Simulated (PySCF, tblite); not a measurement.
**C₄H₈SeSi: geometry, infrared bands and NMR shifts**

Wanted: the infrared bands and NMR shifts of C₄H₈SeSi (`CC#C[Si@@H](C)[SeH]`), by calculation.

Programs: tblite 0.8.0 and PySCF 2.14.0, with density-fitted response routines of our own. Each step states its level of theory. These are calculated values for one molecule in the gas phase, unless marked as measured. Atoms count from 0, in the outputs and in this text.

### Step 1. The starting structure

14 atoms, charge 0, multiplicity 1; geometry from: force field or distance geometry start.

Bonds of the start (Å): C0–C1 1.48, C1–C2 1.19, C2–Si3 1.83, Si3–C4 1.88, Si3–Se5 2.28, C0–H6 1.11, C0–H7 1.12, C0–H8 1.11, Si3–H9 1.46, C4–H10 1.10, C4–H11 1.11, C4–H12 1.11, Se5–H13 1.54.

### Step 2. Geometry optimisation with GFN2-xTB

What the job is given:

```
{"job": {"kind": "relax", "xc": "GFN2-xTB", "basis": "xTB"}, "charge": 0, "multiplicity": 1}
C      3.078000    -0.289800     0.038600
C      1.633700    -0.067900    -0.186400
C      0.469100     0.100800    -0.350900
Si    -1.316200     0.378700    -0.628400
C     -2.277900    -1.034300     0.154900
Se    -1.942600     2.337200     0.348600
H      3.648200     0.296500    -0.712500
H      3.349900     0.054100     1.064700
H      3.307200    -1.369400    -0.068300
H     -1.597100     0.424600    -2.058200
H     -2.069800    -1.074800     1.234400
H     -1.976900    -1.992900    -0.322300
H     -3.367000    -0.867000    -0.004100
H     -0.939400     3.103700    -0.537200
```

Command:

```console
$ OMP_NUM_THREADS=1 python probes_run.py task.json out
```

The driver reads the jobs from task.json and runs them one after another.

The program printed:

```text
step      E/eV     max force
  0    -475.99489    3.106
  1    -475.99676    5.136
  2    -476.16097    0.792
  3    -476.18391    0.356
  4    -476.18960    0.196
  5    -476.19311    0.169
  6    -476.19638    0.197
  7    -476.19987    0.211
  8    -476.20235    0.169
  9    -476.20393    0.107
 10    -476.20513    0.105
 11    -476.20624    0.121
 12    -476.20711    0.114
 13    -476.20765    0.065
 14    -476.20799    0.063
 15    -476.20833    0.074
 16    -476.20875    0.067
 17    -476.20921    0.067
 18    -476.20962    0.059
 19    -476.20995    0.047
 20    -476.21027    0.063
 21    -476.21063    0.072
 22    -476.21110    0.067
 23    -476.21163    0.068
 24    -476.21205    0.056
 25    -476.21231    0.044
 26    -476.21246    0.034
 27    -476.21260    0.030
 28    -476.21272    0.023
 29    -476.21280    0.024
 30    -476.21285    0.025
 31    -476.21290    0.020
 32    -476.21293    0.015
 33    -476.21295    0.011
 34    -476.21296    0.008
```

The steps of the relaxation: (not every step is listed)

```csv
step,energy from step 0 (eV),largest force (eV/Å)
0,0.0000,3.1057
1,-0.0019,5.1360
2,-0.1661,0.7916
3,-0.1890,0.3562
4,-0.1947,0.1960
5,-0.1982,0.1687
6,-0.2015,0.1973
7,-0.2050,0.2110
8,-0.2075,0.1689
10,-0.2102,0.1052
12,-0.2122,0.1137
14,-0.2131,0.0634
16,-0.2139,0.0670
18,-0.2147,0.0595
20,-0.2154,0.0634
22,-0.2162,0.0666
24,-0.2172,0.0561
26,-0.2176,0.0343
28,-0.2178,0.0234
29,-0.2179,0.0240
30,-0.2180,0.0255
31,-0.2180,0.0205
32,-0.2180,0.0147
33,-0.2181,0.0114
34,-0.2181,0.0078
```

Close pairs (by a distance rule), those that changed most:

```csv
bond,before (Å),after (Å),change (Å)
Se5–H13,1.542,1.431,-0.111
Si3–Se5,2.277,2.323,+0.046
C0–C1,1.478,1.443,-0.036
C4–H11,1.112,1.085,-0.027
C4–H12,1.113,1.087,-0.027
C0–H7,1.116,1.090,-0.026
C0–H6,1.110,1.090,-0.021
C0–H8,1.109,1.090,-0.019
```

The next job starts from the end point, and lists it.

### Step 3. Infrared spectrum with GFN2-xTB

What the job is given:

```
{"job": {"kind": "ir", "xc": "GFN2-xTB", "basis": "xTB"}, "charge": 0, "multiplicity": 1}
C      3.096371    -0.280938     0.040845
C      1.689001    -0.083898    -0.209417
C      0.512420     0.068816    -0.426510
Si    -1.293493     0.323251    -0.694159
C     -2.308128    -1.028015     0.162656
Se    -1.930770     2.314862     0.317083
H      3.685446     0.286029    -0.679480
H      3.343487     0.057675     1.046631
H      3.344993    -1.338157    -0.049238
H     -1.579208     0.464935    -2.124719
H     -2.101556    -1.048576     1.229544
H     -2.068868    -2.004401    -0.245485
H     -3.373552    -0.857593     0.033221
H     -1.016821     3.125538    -0.428115
```

The program printed:

```text
mode    cm-1     km/mol
  1      -3.1      0.02
  2      52.1      0.25
  3      87.3      4.24
  4      91.1      4.46
  5     114.7      7.20
  6     132.4      1.61
  7     201.9     11.22
  8     227.8     24.00
  9     317.2      8.75
 10     319.4      4.09
 11     337.5     69.14
 12     549.1     37.59
 13     567.3     39.62
 14     604.3     93.87
 15     627.8    281.13
 16     765.0     90.94
 17     825.4    151.87
 18     830.5    145.49
 19    1012.2      5.70
 20    1013.7      5.15
 21    1111.0      3.56
 22    1365.2     13.07
 23    1380.6      3.61
 24    1443.6      7.82
 25    1443.8      7.76
 26    1473.0      0.10
 27    1476.5      0.47
 28    2113.4    397.64
 29    2221.0    280.66
 30    2315.1    283.89
 31    3006.1     14.52
 32    3007.4     13.62
 33    3012.7     17.99
 34    3032.4     23.75
 35    3034.4     16.76
 36    3051.9     24.81
```

Which atoms move in the most intense modes:

```csv
cm⁻¹,km/mol,atoms
604,93.9,"H9 74 %, H13 12 %"
628,281.1,H9 85 %
765,90.9,"C4 44 %, Si3 39 %"
825,151.9,"H12 45 %, C4 16 %, H10 15 %, H11 12 %"
830,145.5,"H11 38 %, H10 32 %, C4 17 %"
2113,397.6,H13 99 %
2221,280.7,H9 97 %
2315,283.9,"C1 53 %, C2 46 %"
```

### Step 4. Shielding tensors: PBE0/pcSseg-1

Settings changed since step 3:

```diff
@@ -1,2 +1,2 @@
-{"job": {"kind": "ir", "xc": "GFN2-xTB", "basis": "xTB"}, "charge": 0, "multiplicity": 1}
+{"job": {"kind": "nmr", "xc": "PBE0", "basis": "pcSseg-1"}, "charge": 0, "multiplicity": 1}
 C      3.096371    -0.280938     0.040845
```

Level: GIAO PBE0/pcSseg-1 NMR shielding, non-relativistic, gas phase.

The program printed:

```text
coarse grid: 54240 points
cycle   1  E = -2847.3252479698  dE = -5.326e-01  |g| = 7.831e-01  |ddm| = 3.727e+00
cycle   2  E = -2847.3246945277  dE =  5.534e-04  |g| = 5.718e-01  |ddm| = 1.050e+00
cycle   3  E = -2847.3799117193  dE = -5.522e-02  |g| = 2.039e-01  |ddm| = 6.439e-01
cycle   4  E = -2847.3878593145  dE = -7.948e-03  |g| = 1.008e-01  |ddm| = 2.090e-01
cycle   5  E = -2847.3904014013  dE = -2.542e-03  |g| = 1.431e-02  |ddm| = 8.463e-02
cycle   6  E = -2847.3904494463  dE = -4.804e-05  |g| = 2.590e-03  |ddm| = 1.442e-02
cycle   7  E = -2847.3904511230  dE = -1.677e-06  |g| = 7.795e-04  |ddm| = 3.230e-03
final grid: 112808 points
cycle   8  E = -2847.3904836979  dE =  3.208e-08  |g| = 8.608e-04  |ddm| = 3.018e-03
cycle   9  E = -2847.3904835609  dE =  1.370e-07  |g| = 1.104e-03  |ddm| = 2.201e-03
cycle  10  E = -2847.3904838753  dE = -3.144e-07  |g| = 3.030e-04  |ddm| = 1.243e-03
cycle  11  E = -2847.3904838980  dE = -2.267e-08  |g| = 2.138e-05  |ddm| = 2.255e-04
cycle  12  E = -2847.3904838981  dE = -1.219e-10  |g| = 2.760e-06  |ddm| = 2.181e-05
converged SCF energy = -2847.3904838981

GIAO shielding tensors (ppm)
atom      isotropic    diamagn.    paramagn.     s11        s22        s33       span
  0 C      180.981     251.852     -70.870    172.498    172.893    197.553     25.056
  1 C       71.375     274.974    -203.599    -20.886    -16.144    251.155    272.041
  2 C      100.494     259.591    -159.097     10.109     18.903    272.471    262.362
  3 Si     381.871     881.187    -499.316    358.779    374.218    412.616     53.837
  4 C      187.238     254.067     -66.829    181.117    185.744    194.852     13.735
  5 Se    2164.259    3002.471    -838.212   1949.758   2039.829   2503.189    553.431
  6 H       29.627      27.253       2.375     24.535     27.906     36.441     11.905
  7 H       29.589      29.242       0.347     24.443     28.179     36.145     11.702
  8 H       29.624      28.494       1.130     24.455     27.887     36.530     12.074
  9 H       26.304      28.846      -2.542     22.310     24.501     32.102      9.792
 10 H       31.087      31.969      -0.882     26.951     29.357     36.954     10.002
 11 H       31.192      30.865       0.327     26.424     28.139     39.013     12.589
 12 H       31.319      28.281       3.038     26.173     29.229     38.554     12.381
 13 H       31.547      31.470       0.076     21.539     26.131     46.969     25.430
```

Wall time 23 s (1 thread of Arm Neoverse V2, shared host); peak memory 0.77 GiB.

Shifts follow as δ = σ(reference) − σ, with reference shieldings (ppm) from runs at the same level and on the same kind of geometry: ¹H TMS 31.72, ¹³C TMS 186.9, ²⁹Si TMS 349.2, ⁷⁷Se Me2Se 1758. The references are single molecules in the gas phase. Atoms listed in one row are averaged.

```csv
atoms,environment,σ (ppm),δ (ppm)
C1,alkyne carbon,71.4,115.5
C2,alkyne carbon,100.5,86.4
C0,propargylic methyl carbon,181.0,5.9
C4,methyl carbon bonded to Si,187.2,-0.3
H9,"hydrogen on a silicon bonded to 2 C, Se",26.30,5.41
"H6, H7, H8",hydrogen on a propargylic methyl carbon,29.61,2.10
"H10, H11, H12",hydrogen on a methyl carbon bonded to Si,31.20,0.52
H13,hydrogen on a selenium bonded to Si,31.55,0.17
Si3,"silicon bonded to 2 C, Se, H",381.9,-32.7
Se5,"selenium bonded to Si, H",2164,-406
```

The run also stored atomic charges by several schemes (e):

```csv
atoms,Mulliken,IAO,Hirshfeld,ESP fit
C0,-0.16,-0.44,-0.09,-0.53
C1,-0.14,0.01,-0.02,0.18
C2,-0.41,-0.39,-0.19,-0.40
Si3,0.80,0.82,0.34,0.44
C4,-0.63,-0.71,-0.21,-0.36
Se5,-0.44,-0.25,-0.12,-0.33
```

Mayer bond orders: C0–C1 1.18, C1–C2 2.53, C2–Si3 0.99, Si3–C4 0.97, Si3–Se5 0.94.

### Step 5. Summary of results

| quantity | value |
| --- | --- |
| strongest single infrared mode (GFN2-xTB) | 2113 cm⁻¹, 398 km/mol |
| zero-point energy (GFN2-xTB) | 61.7 kcal/mol |
| ¹³C shifts against TMS (PBE0/pcSseg-1) | 115.5, 86.4, 5.9, -0.3 ppm |
| ¹H shifts against TMS (PBE0/pcSseg-1, means over atoms taken as alike) | 5.41, 2.10, 0.52, 0.17 ppm |
| ²⁹Si shifts against TMS (PBE0/pcSseg-1) | -32.7 ppm |
| ⁷⁷Se shifts against Me2Se (PBE0/pcSseg-1) | -406 ppm |

The optimisation took 34 steps and gained 0.218 eV; among the close pairs (by a distance rule), Se5–H13 changed most, from 1.542 to 1.431 Å. The lowest mode is slightly imaginary (3i cm⁻¹), a soft motion within the noise of the Hessian, so the minimum is not strictly shown. The strongest single mode, at 2113 cm⁻¹, moves mainly H13. Unscaled tight-binding wavenumbers are off by several per cent, some by more. Its intensities can rank the bands wrongly. At PBE0/pcSseg-1: Shielding is most anisotropic at Se5 (span 553 ppm, paramagnetic term -838 ppm). Spin-orbit coupling is left out, which matters for shieldings and couplings at and beside the heavy atoms.
